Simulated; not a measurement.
# AsH6NSi: energies of removing a hydrogen, by script

The task is energies of removing a hydrogen, for AsH6NSi.

All numbers are computed with an electronic-structure code, driven from Python. Level of theory: r2SCAN0/def2-SVPD.

## Step 1: The system

Bond lengths: N1–As2 1.844 Å, As2–Si3 2.312 Å, N1–H4 1.007 Å, N1–H5 1.098 Å, As2–H6 1.576 Å, Si3–H7 1.531 Å, Si3–H8 1.429 Å, Si3–H9 1.495 Å. Angles: N1–As2–Si3 90.4°, N1–As2–H6 92.9°, Si3–As2–H6 93.0°, As2–N1–H4 106.9°, As2–N1–H5 107.6°, H4–N1–H5 102.9°, As2–Si3–H7 108.1°, As2–Si3–H8 109.8°, As2–Si3–H9 110.3°, H7–Si3–H8 107.9°, H7–Si3–H9 107.2°, H8–Si3–H9 113.3°.

No structure file is read: the coordinates are typed or built in the script.

## Step 2: The script

run_bde.py reads:

```python
# -*- coding: utf-8 -*-
import dft as az
from ase import Atoms


def total_energy(molecule, charge=0, unpaired=0):
    calc = molecule.calculation().basis(gaussian="def2-SVPD").functional("r2scan0")
    if charge:
        calc = calc.charge(charge)
    if unpaired:
        calc = calc.spin("collinear", total=unpaired)
    return calc.run().report["free_energy_ev"]

def without(molecule, index):
    rest = az.Crystal.molecule()
    for i, site in enumerate(molecule.cartesian_sites):
        if i != index:
            rest = rest.atom(site.symbol, site.position_ang)
    return rest

atoms = Atoms(["N", "As", "Si", "H", "H", "H", "H", "H", "H"], positions=[
    (-1.0763, 0.8957, -0.7905),
    (0.7529, 0.6599, -0.7804),
    (0.5348, -1.0872, 0.7178),
    (-1.4535, 0.2349, -1.4506),
    (-1.2834, 1.8633, -1.2673),
    (0.9637, 1.7232, 0.3641),
    (1.922, -1.4107, 1.2782),
    (0.0523, -2.2493, 0.0406),
    (-0.324, -0.6761, 1.871),
])
molecule = az.Crystal.molecule_from_ase(atoms)

whole = total_energy(molecule, 0)
hydrogen = total_energy(az.Crystal.molecule().atom("H", (0, 0, 0)), 0, 1)
print(f"E(molecule) = {whole:.5f} eV, E(H) = {hydrogen:.5f} eV")
for index in [4, 5, 8]:
    radical = total_energy(without(molecule, index), 0, 1)
    print(f"H{index}: homolysis {23.060548 * (radical + hydrogen - whole):.1f} kcal/mol")
    anion = total_energy(without(molecule, index), -1)
    print(f"H{index}: loss of a proton {23.060548 * (anion - whole):.1f} kcal/mol")
```

## Step 3: What the engine is handed

The engine receives this input (first run):

```yaml
crystal:
  periodic: [false, false, false]
  atoms:
    - { symbol: "N", position_ang: [-1.0763, 0.8957, -0.7905] }
    - { symbol: As, position_ang: [0.7529, 0.6599, -0.7804] }
    - { symbol: Si, position_ang: [0.5348, -1.0872, 0.7178] }
    - { symbol: H, position_ang: [-1.4535, 0.2349, -1.4506] }
    - { symbol: H, position_ang: [-1.2834, 1.8633, -1.2673] }
    - { symbol: H, position_ang: [0.9637, 1.7232, 0.3641] }
    - { symbol: H, position_ang: [1.922, -1.4107, 1.2782] }
    - { symbol: H, position_ang: [0.0523, -2.2493, 0.0406] }
    - { symbol: H, position_ang: [-0.324, -0.6761, 1.871] }
basis:
  gaussian:
    orbitals: def2-SVPD
hamiltonian:
  xc: r2scan0
```

## Step 4: Running it

Launch:

```console
python run_bde.py
```

Output:

```text
E(molecule) = -70292.81414 eV, E(H) = -13.58464 eV
H4: homolysis 96.6 kcal/mol
H4: loss of a proton 384.0 kcal/mol
H5: homolysis 70.6 kcal/mol
H5: loss of a proton 362.4 kcal/mol
H8: homolysis 89.2 kcal/mol
H8: loss of a proton 382.9 kcal/mol
```

Run time: 38 s. Hardware: 1 thread of Intel Xeon 6975P-C (Granite Rapids), shared host; peak memory 0.5 GiB.

## Step 5: Inputs of later runs

The engine's inputs for some of the other runs:

Run 3, against run 1:

```diff
@@ -8 +7,0 @@
-    - { symbol: H, position_ang: [-1.2834, 1.8633, -1.2673] }
@@ -17,0 +17,3 @@
+magnetization:
+  spin_polarized: true
+  initial_magnetization: 1.0
```

Run 4, against run 1:

```diff
@@ -8 +7,0 @@
-    - { symbol: H, position_ang: [-1.2834, 1.8633, -1.2673] }
@@ -17,0 +17 @@
+total_charge: -1.0
```

Run 6, against run 1:

```diff
@@ -9 +8,0 @@
-    - { symbol: H, position_ang: [0.9637, 1.7232, 0.3641] }
@@ -17,0 +17 @@
+total_charge: -1.0
```

## Step 6: What the script built

Run 8 starts from these 8 atoms:

```xyz
8

N    -1.076    0.896   -0.790
As    0.753    0.660   -0.780
Si    0.535   -1.087    0.718
H    -1.454    0.235   -1.451
H    -1.283    1.863   -1.267
H     0.964    1.723    0.364
H     1.922   -1.411    1.278
H     0.052   -2.249    0.041
```

## Step 7: The runs side by side

One row for each of the 8 runs:

| run | system | unpaired or total moment | energy (eV) | <S²> | SCF cycles | CPU time (s) |
| --- | --- | --- | --- | --- | --- | --- |
| 1 | AsH6NSi | not set | -70292.8141 | 0.00 | 17 | 3.7 |
| 2 | H | 1 | -13.5846 | 0.75 | 7 | 0.12 |
| 3 | AsH5NSi | 1 | -70275.0394 | 0.76 | 25 | 8.7 |
| 4 | AsH5NSi, charge -1 | not set | -70276.1625 | 0.00 | 18 | 3.4 |
| 5 | AsH5NSi | 1 | -70276.1682 | 0.76 | 20 | 7.4 |
| 6 | AsH5NSi, charge -1 | not set | -70277.0968 | 0.00 | 17 | 3.3 |
| 7 | AsH5NSi | 1 | -70275.3636 | 0.76 | 23 | 7.9 |
| 8 | AsH5NSi, charge -1 | not set | -70276.2103 | 0.00 | 15 | 3.1 |

Totals carry meaning only in balanced differences at one level of theory.

## Step 8: Summary of results

```
                                              quantity                               value
weakest bond to hydrogen among those tried (homolysis)  H5 (counted from 0), 70.6 kcal/mol
            easiest loss of a proton among those tried                  H5, 362.4 kcal/mol
                                         runs compared                                   8
```

The fragments aren't relaxed and zero-point energy is left out, so these aren't bond dissociation enthalpies. Losing a bare proton in the gas phase costs far more than homolysis, as charges must be parted. All 8 runs converged, in 7 to 25 cycles. The geometry is a force-field or estimated start, not a minimum of this method, and the basis set is short of its limit. All parts are taken at fixed geometry, without zero-point energy.
